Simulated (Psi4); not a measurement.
# wB97X-V/def2-SVP (core potential) run of HfHCl3O (SMILES Cl[Hf](Cl)(Cl)O)

What is the energy change on altering one bond length of HfHCl3O at wB97X-V/def2-SVP (core potential)? 

The calculation is run with Psi4 1.11.

1 further run of the same task is left out (set aside as unsound or not needed).

### Step 1. The molecule

HfHCl3O has 6 atoms, charge 0, and is taken as a singlet. SMILES: `Cl[Hf](Cl)(Cl)O`. The shape is that of a PBE0-D4/def2-TZVP optimisation.

Bond lengths: Cl1–Hf2 2.337 Å, Hf2–Cl3 2.337 Å, Hf2–Cl4 2.337 Å, Hf2–O5 1.881 Å, O5–H6 0.953 Å. Angles: Cl1–Hf2–Cl3 109.7°, Cl1–Hf2–Cl4 109.7°, Cl1–Hf2–O5 109.2°, Cl3–Hf2–Cl4 109.7°, Cl3–Hf2–O5 109.2°, Cl4–Hf2–O5 109.2°, Hf2–O5–H6 179.9°.

### Step 2. A single-point energy at wB97X-V/def2-SVP (core potential)

File cl3hhfo.xyz:

```xyz
6
Cl3HHfO
Cl     0.876760    -0.101050    -2.336560
Hf    -0.022850    -0.350510    -0.194310
Cl    -2.262380    -0.999350    -0.349730
Cl     1.185990    -1.965090     0.985740
O      0.084060     1.291990     0.717110
H      0.138420     2.124020     1.177740
```

File run.py:

```python
import psi4

psi4.set_memory(2200000000)
psi4.set_num_threads(1)
psi4.set_output_file('psi4.out', False)

with open('cl3hhfo.xyz') as f:
    atoms = ''.join(f.readlines()[2:])
geom = psi4.geometry('0 1\n' + atoms + 'symmetry c1\nno_reorient\nno_com')

options = {'reference': 'rks', 'puream': True, 'e_convergence': 1e-09, 'd_convergence': 1e-08, 'scf_type': 'pk', 'dft_radial_points': 99, 'dft_spherical_points': 590}
psi4.set_options(options)

E, wfn = psi4.energy('wb97x-v/def2-SVP', return_wfn=True)
print(f'total energy {E:.8f} hartree = {E * 27.211386:.5f} eV')
for k, v in sorted(psi4.core.scalar_variables().items()):
    print(f'{k:45s} {v:18.10f}')
```

Command:

```sh
$ python run.py
```

psi4.out:

```text
[...]
    !!!  WARNING: ECP capability is in beta. Please check occupations closely.  !!!
[...]
  Running in c1 symmetry.
[...]
  Nuclear repulsion =  361.304236897644159
[...]
  Multiplicity = 1
[...]
  Nalpha       = 36
  Nbeta        = 36
[...]
    Number of basis functions: 105
[...]
   @RKS iter   1: -1503.78180338154425   -6.42137e-01   6.72402e-03 ADIIS/DIIS
[...]
   @RKS iter  12: -1504.01312985354866   -5.22959e-12   6.25300e-09 DIIS
[...]
    Orbital Energies [Eh]
    ---------------------
    Doubly Occupied:
       1A   -101.493306     2A   -101.493278     3A   -101.493267
       4A    -19.262590     5A     -9.558647     6A     -9.558631
       7A     -9.558622     8A     -7.315583     9A     -7.315566
      10A     -7.315557    11A     -7.313175    12A     -7.313161
      13A     -7.313143    14A     -7.312920    15A     -7.312909
      16A     -7.312901    17A     -2.677060    18A     -1.522765
      19A     -1.511625    20A     -1.511623    21A     -1.117673
      22A     -0.943507    23A     -0.932172    24A     -0.932163
      25A     -0.661053    26A     -0.505312    27A     -0.505309
      28A     -0.501683    29A     -0.479903    30A     -0.479899
      31A     -0.456949    32A     -0.456947    33A     -0.453371
      34A     -0.434442    35A     -0.434436    36A     -0.427818
[...]
  @RKS Final Energy: -1504.01312985354866
   => Energetics <=
    Nuclear Repulsion Energy =            361.3042368976441594
    One-Electron Energy =               -2810.1595671027594108
    Two-Electron Energy =                1018.6419416674896183
    DFT Exchange-Correlation Energy =     -74.0890841648455734
    Empirical Dispersion Energy =           0.0000000000000000
    VV10 Nonlocal Energy =                  0.2893428489224145
    Total Energy =                      -1504.0131298535486621
[...]
 Multipole Moments:
 ------------------------------------------------------------------------------------
     Multipole            Electronic (a.u.)      Nuclear  (a.u.)        Total (a.u.)
 ------------------------------------------------------------------------------------
 L = 1.  Multiply by 2.5417464519 to convert [e a0] to [Debye]
 Dipole X            :          5.4691793           -5.3989664            0.0702128
 Dipole Y            :         83.9587279          -82.8824619            1.0762660
 Dipole Z            :         46.5666734          -45.9703281            0.5963453
 Magnitude           :                                                    1.2324391
[...]
```

On the terminal:

```text
total energy -1504.01312985 hartree = -40926.28183 eV
CURRENT ENERGY                                  -1504.0131298535
CURRENT REFERENCE ENERGY                        -1504.0131298535
DD SOLVATION ENERGY                                 0.0000000000
DFT FUNCTIONAL TOTAL ENERGY                     -1504.0131298535
DFT TOTAL ENERGY                                -1504.0131298535
DFT VV10 ENERGY                                     0.2893428489
DFT XC ENERGY                                     -74.0890841648
GRID ELECTRONS ALPHA                               36.0000002114
GRID ELECTRONS BETA                                36.0000002114
GRID ELECTRONS TOTAL                               72.0000004228
NUCLEAR REPULSION ENERGY                          361.3042368976
ONE-ELECTRON ENERGY                             -2810.1595671028
PCM POLARIZATION ENERGY                             0.0000000000
PE ENERGY                                           0.0000000000
SCF ITERATION ENERGY                            -1504.0131298535
SCF ITERATIONS                                     12.0000000000
SCF TOTAL ENERGY                                -1504.0131298535
TWO-ELECTRON ENERGY                              1018.6419416675
XC GRID RADIAL POINTS                              99.0000000000
XC GRID SPHERICAL POINTS                          590.0000000000
XC GRID TOTAL POINTS                           334597.0000000000
```

Wall time 67 s (1 thread of Intel Xeon 6975P-C (Granite Rapids), shared host); peak memory 0.92 GiB.

### Step 3. The distorted shape at the same level

File input.in:

```
memory 2200 mb

molecule system {
  0 1
  Cl
  Hf 1 R2
  Cl 2 R3 1 A3
  Cl 2 R4 3 A4 1 D4
  O 2 R5 3 A5 4 D5
  H 5 R6 3 A6 2 D6

  R2 = 2.6874
  R3 = 2.336802
  A3 = 109.73162
  R4 = 2.33681
  A4 = 109.72529
  D4 = -120.63448
  R5 = 1.881468
  A5 = 109.21241
  D5 = -119.68612
  R6 = 0.95258
  A6 = 140.23899
  D6 = 179.91475
  symmetry c1
  no_reorient
  no_com
}

set globals {
  basis def2-SVP
  puream true
  e_convergence 1e-09
  d_convergence 1e-08
  scf_type pk
  dft_radial_points 99
  dft_spherical_points 590
}

energy("wb97x-v")
```

Command:

```sh
$ psi4 -i input.in -o input.out -n 1
```

input.out:

```text
[...]
    !!!  WARNING: ECP capability is in beta. Please check occupations closely.  !!!
[...]
  Running in c1 symmetry.
[...]
  Nuclear repulsion =  347.778888413957645
[...]
  Multiplicity = 1
[...]
  Nalpha       = 36
  Nbeta        = 36
[...]
    Number of basis functions: 105
[...]
   @RKS iter   1: -1503.73139617313132   -6.85402e-01   7.00024e-03 ADIIS/DIIS
[...]
   @RKS iter  13: -1503.99046453514643   -4.77485e-12   3.83265e-09 DIIS
[...]
    Orbital Energies [Eh]
    ---------------------
    Doubly Occupied:
       1A   -101.507423     2A   -101.507404     3A   -101.461254
       4A    -19.278295     5A     -9.572621     6A     -9.572611
       7A     -9.522000     8A     -7.329610     9A     -7.329602
      10A     -7.327176    11A     -7.327166    12A     -7.326822
      13A     -7.326816    14A     -7.280264    15A     -7.276420
      16A     -7.276254    17A     -2.703058    18A     -1.546206
      19A     -1.535654    20A     -1.530787    21A     -1.132426
      22A     -0.953053    23A     -0.945350    24A     -0.888825
      25A     -0.676309    26A     -0.519918    27A     -0.515726
      28A     -0.506965    29A     -0.489164    30A     -0.473858
      31A     -0.459338    32A     -0.457191    33A     -0.445101
      34A     -0.436344    35A     -0.399273    36A     -0.398773
[...]
  @RKS Final Energy: -1503.99046453514643
   => Energetics <=
    Nuclear Repulsion Energy =            347.7788884139576453
    One-Electron Energy =               -2783.0051696375721804
    Two-Electron Energy =                1004.9806207222985677
    DFT Exchange-Correlation Energy =     -74.0352789985486908
    Empirical Dispersion Energy =           0.0000000000000000
    VV10 Nonlocal Energy =                  0.2904749647180538
    Total Energy =                      -1503.9904645351464296
[...]
 Multipole Moments:
 ------------------------------------------------------------------------------------
     Multipole            Electronic (a.u.)      Nuclear  (a.u.)        Total (a.u.)
 ------------------------------------------------------------------------------------
 L = 1.  Multiply by 2.5417464519 to convert [e a0] to [Debye]
 Dipole X            :        -16.4137561           15.4255060           -0.9882501
 Dipole Y            :          9.3557145           -8.7926162            0.5630983
 Dipole Z            :         13.1141335          -11.9253301            1.1888034
 Magnitude           :                                                    1.6452877
[...]
```

Wall time 67 s (1 thread of Intel Xeon 6975P-C (Granite Rapids), shared host); peak memory 0.91 GiB.

### Step 4. Results

At wB97X-V/def2-SVP (core potential):

| quantity | value |
| --- | --- |
| first shape: total energy | -1504.01313 Eh |
| first shape: dipole moment | 3.13 D |
| first shape: HOMO energy | -11.64 eV |
| first shape: LUMO energy | 0.82 eV |
| first shape: HOMO–LUMO gap | 12.47 eV |
| distorted shape: total energy | -1503.99046 Eh |
| distorted shape: dipole moment | 4.18 D |
| distorted shape: HOMO energy | -10.85 eV |
| distorted shape: LUMO energy | 0.16 eV |
| distorted shape: HOMO–LUMO gap | 11.01 eV |
| energy change with the Cl1–Hf2 bond stretched from 2.337 to 2.687 Å | 0.617 eV |

What this shows: With the Cl1–Hf2 bond stretched from 2.337 to 2.687 Å the energy rises by 0.62 eV (59.5 kJ/mol). The first shape isn't relaxed at this level, so the change isn't measured from a minimum.
